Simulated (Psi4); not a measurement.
# CH3BFN (SMILES BN=CF) at HF/aug-cc-pVDZ

What is the vertical electron affinity of CH3BFN at HF/aug-cc-pVDZ? 

Program for the calculation: Psi4 1.11.

1 further run of the same task is left out (set aside as unsound or not needed).

## Step 1: Starting point

The species is CH3BFN (7 atoms), meant as a singlet with charge 0. SMILES: `BN=CF`. The coordinates come from a PBE0-D4/def2-TZVP relaxation.

Bond lengths: B1–N2 1.364 Å, N2–C3 1.223 Å, C3–F4 1.339 Å, B1–H5 1.196 Å, B1–H6 1.196 Å, C3–H7 1.088 Å. Angles: B1–N2–C3 178.6°, N2–C3–F4 122.5°, N2–B1–H5 118.8°, N2–B1–H6 118.8°, N2–C3–H7 126.7°, F4–C3–H7 110.8°, H5–B1–H6 122.5°.

## Step 2: The energy at HF/aug-cc-pVDZ

Input file run_ase.py:

```python
import numpy as np
from ase.calculators.psi4 import Psi4
from ase import Atoms

atoms = Atoms(['B', 'N', 'C', 'F', 'H', 'H', 'H'], positions=[
    [-0.480500, 1.089800, 0.570900],
    [0.018600, -0.008400, -0.066500],
    [0.466800, -1.006900, -0.611700],
    [0.739900, -2.132000, 0.060700],
    [0.284400, 1.897100, 1.009900],
    [-1.666300, 1.214200, 0.659800],
    [0.698200, -1.122000, -1.669000],
])
calc = Psi4(atoms=atoms, method='scf', basis='aug-cc-pVDZ', memory='1600MB', num_threads=1, charge=0, multiplicity=1, label='ch3bfn', reference='rhf')
calc.psi4.set_options({'puream': True, 'e_convergence': 1e-09, 'd_convergence': 1e-08, 'scf_type': 'pk'})
atoms.calc = calc

print(f'energy: {atoms.get_potential_energy():.6f} eV')
```

Started as:

```sh
$ python run_ase.py
```

ch3bfn.dat:

```text
=> Loading Basis Set <=

    Name: AUG-CC-PVDZ
    Role: ORBITAL
    Keyword: BASIS

         ---------------------------------------------------------
                                   SCF
                              RHF Reference
                        1 Threads,   1525 MiB Core
         ---------------------------------------------------------

  ==> Geometry <==

    Molecular point group: c1
    Full point group: C1

    Geometry (in Angstrom), charge = 0, multiplicity = 1:

       Center              X                  Y                   Z               Mass
    ------------   -----------------  -----------------  -----------------  -----------------
         B           -0.716633306959     1.745389069879     0.585001700865    11.009305360000
         N           -0.217533306959     0.647189069879    -0.052398299135    14.003074004430
         C            0.230666693041    -0.351310930121    -0.597598299135    12.000000000000
         F            0.503766693041    -1.476410930121     0.074801700865    18.998403162730
         H            0.048266693041     2.552689069879     1.024001700865     1.007825032230
         H           -1.902433306959     1.869789069879     0.673901700865     1.007825032230
         H            0.462066693041    -0.466410930121    -1.654898299135     1.007825032230

  Running in c1 symmetry.

  Rotational constants: A =      1.43640  B =      0.15160  C =      0.14225 [cm^-1]
  Rotational constants: A =  43062.29271  B =   4544.78837  C =   4264.54485 [MHz]
  Nuclear repulsion =  101.277013826623900

  Charge       = 0
  Multiplicity = 1
  Electrons    = 30
  Nalpha       = 15
  Nbeta        = 15

  ==> Algorithm <==

  SCF Algorithm Type is PK.
  DIIS enabled.
  MOM disabled.
  Fractional occupation disabled.
  Guess Type is SAD.
  Energy threshold   = 1.00e-09
  Density threshold  = 1.00e-08
  Integral threshold = 1.00e-12

  ==> Primary Basis <==

  Basis Set: AUG-CC-PVDZ
    Blend: AUG-CC-PVDZ
    Number of shells: 51
    Number of basis functions: 119
    Number of Cartesian functions: 127
    Spherical Harmonics?: true
    Max angular momentum: 2

  ==> Integral Setup <==

  Using in-core PK algorithm.
   Calculation information:
      Number of atoms:                   7
      Number of AO shells:              51
      Number of primitives:            121
      Number of atomic orbitals:       127
      Number of basis functions:       119

      Integral cutoff                 1.00e-12
      Number of threads:                 1

  Performing in-core PK
  Using 50986740 doubles for integral storage.
  We computed 865936 shell quartets total.
  Whereas there are 879801 unique shell quartets.

  ==> DiskJK: Disk-Based J/K Matrices <==

    J tasked:                  Yes
    K tasked:                  Yes
    wK tasked:                  No
    Memory [MiB]:             1144
    Schwarz Cutoff:          1E-12

  Minimum eigenvalue in the overlap matrix is 1.3641837379E-04.
  Reciprocal condition number of the overlap matrix is 1.5420555132E-05.
    Using symmetric orthogonalization.

  ==> Pre-Iterations <==

  SCF Guess: Superposition of Atomic Densities via on-the-fly atomic UHF (no occupation information).

   -------------------------
    Irrep   Nso     Nmo
   -------------------------
     A        119     119
   -------------------------
    Total     119     119
   -------------------------

  ==> Iterations <==

                        Total Energy        Delta E     RMS |[F,P]|

   @RHF iter SAD:  -217.20870544246407   -2.17209e+02   0.00000e+00
   @RHF iter   1:  -218.10357798478583   -8.94873e-01   3.92070e-03 ADIIS/DIIS
   @RHF iter   2:  -218.16613357091293   -6.25556e-02   2.66890e-03 ADIIS/DIIS
   @RHF iter   3:  -218.20750384146444   -4.13703e-02   3.08618e-04 ADIIS/DIIS
   @RHF iter   4:  -218.20879768825426   -1.29385e-03   1.30812e-04 ADIIS/DIIS
   @RHF iter   5:  -218.20895759411331   -1.59906e-04   4.42999e-05 DIIS
   @RHF iter   6:  -218.20899563569836   -3.80416e-05   1.70489e-05 DIIS
   @RHF iter   7:  -218.20900199781789   -6.36212e-06   4.68417e-06 DIIS
   @RHF iter   8:  -218.20900240641160   -4.08594e-07   1.37626e-06 DIIS
   @RHF iter   9:  -218.20900243988635   -3.34747e-08   3.02121e-07 DIIS
   @RHF iter  10:  -218.20900244138954   -1.50320e-09   7.80187e-08 DIIS
   @RHF iter  11:  -218.20900244149553   -1.05985e-10   1.76448e-08 DIIS
   @RHF iter  12:  -218.20900244150118   -5.65592e-12   3.02072e-09 DIIS
  Energy and wave function converged.

  ==> Post-Iterations <==

    Orbital Energies [Eh]
    ---------------------

    Doubly Occupied:

       1A    -26.341490     2A    -15.587511     3A    -11.405597
       4A     -7.621750     5A     -1.657927     6A     -1.254106
       7A     -0.920716     8A     -0.808901     9A     -0.764675
      10A     -0.714980    11A     -0.636233    12A     -0.587726
      13A     -0.555619    14A     -0.453373    15A     -0.430281

    Virtual:

      16A      0.033086    17A      0.049003    18A      0.052048
      19A      0.055269    20A      0.070630    21A      0.097309
      22A      0.100343    23A      0.107818    24A      0.115133
      25A      0.138420    26A      0.151814    27A      0.163380
      28A      0.172617    29A      0.215392    30A      0.230767
      31A      0.235854    32A      0.249270    33A      0.256653
      34A      0.278303    35A      0.298737    36A      0.315200
      37A      0.315707    38A      0.348184    39A      0.355950
      40A      0.368281    41A      0.388395    42A      0.418275
      43A      0.419929    44A      0.433682    45A      0.473882
      46A      0.476975    47A      0.481843    48A      0.516710
      49A      0.523968    50A      0.525086    51A      0.536776
      52A      0.565416    53A      0.584754    54A      0.596122
      55A      0.615701    56A      0.635297    57A      0.639439
      58A      0.680875    59A      0.691042    60A      0.708144
      61A      0.738853    62A      0.763686    63A      0.769864
      64A      0.830594    65A      0.867786    66A      0.878630
      67A      0.905393    68A      0.980273    69A      1.063226
      70A      1.099585    71A      1.136023    72A      1.151844
      73A      1.192519    74A      1.223661    75A      1.230648
      76A      1.403936    77A      1.452744    78A      1.466575
      79A      1.479724    80A      1.481142    81A      1.510305
      82A      1.545404    83A      1.617399    84A      1.622008
      85A      1.660287    86A      1.704237    87A      1.737079
      88A      1.748162    89A      1.777531    90A      1.848641
      91A      1.922907    92A      1.976334    93A      2.051085
      94A      2.081275    95A      2.114937    96A      2.117876
      97A      2.132426    98A      2.225826    99A      2.250990
     100A      2.253936   101A      2.356644   102A      2.394875
     103A      2.467653   104A      2.648861   105A      2.661187
     106A      2.713381   107A      2.778956   108A      2.788956
     109A      2.987070   110A      3.136098   111A      3.305968
     112A      3.387454   113A      3.627484   114A      4.022516
     115A      4.943736   116A      4.971223   117A      4.989078
     118A      5.056122   119A      5.107975

    Final Occupation by Irrep:
              A
    DOCC [    15 ]
    NA   [    15 ]
    NB   [    15 ]

  @RHF Final Energy:  -218.20900244150118

   => Energetics <=

    Nuclear Repulsion Energy =            101.2770138266239002
    One-Electron Energy =                -499.4902624585031958
    Two-Electron Energy =                 180.0042461903781259
    Total Energy =                       -218.2090024415011840

Computation Completed

Properties will be evaluated at   0.000000,   0.000000,   0.000000 [a0]

Properties computed using the SCF density matrix

 Multipole Moments:

 ------------------------------------------------------------------------------------
     Multipole            Electronic (a.u.)      Nuclear  (a.u.)        Total (a.u.)
 ------------------------------------------------------------------------------------

 L = 1.  Multiply by 2.5417464519 to convert [e a0] to [Debye]
 Dipole X            :          1.2099869           -1.0962286            0.1137582
 Dipole Y            :         -3.4290810            3.4350914            0.0060104
 Dipole Z            :         -0.0541648           -0.5879863           -0.6421512
 Magnitude           :                                                    0.6521773

 ------------------------------------------------------------------------------------

	total time  =          3 seconds =       0.05 minutes
```

The script printed:

```text
energy: -5937.769399 eV
```

Run time: 4.8 s. Hardware: 1 thread of Intel Xeon 6975P-C (Granite Rapids), shared host; peak memory 0.6 GiB.

(Part 1 of 2 ends here.)
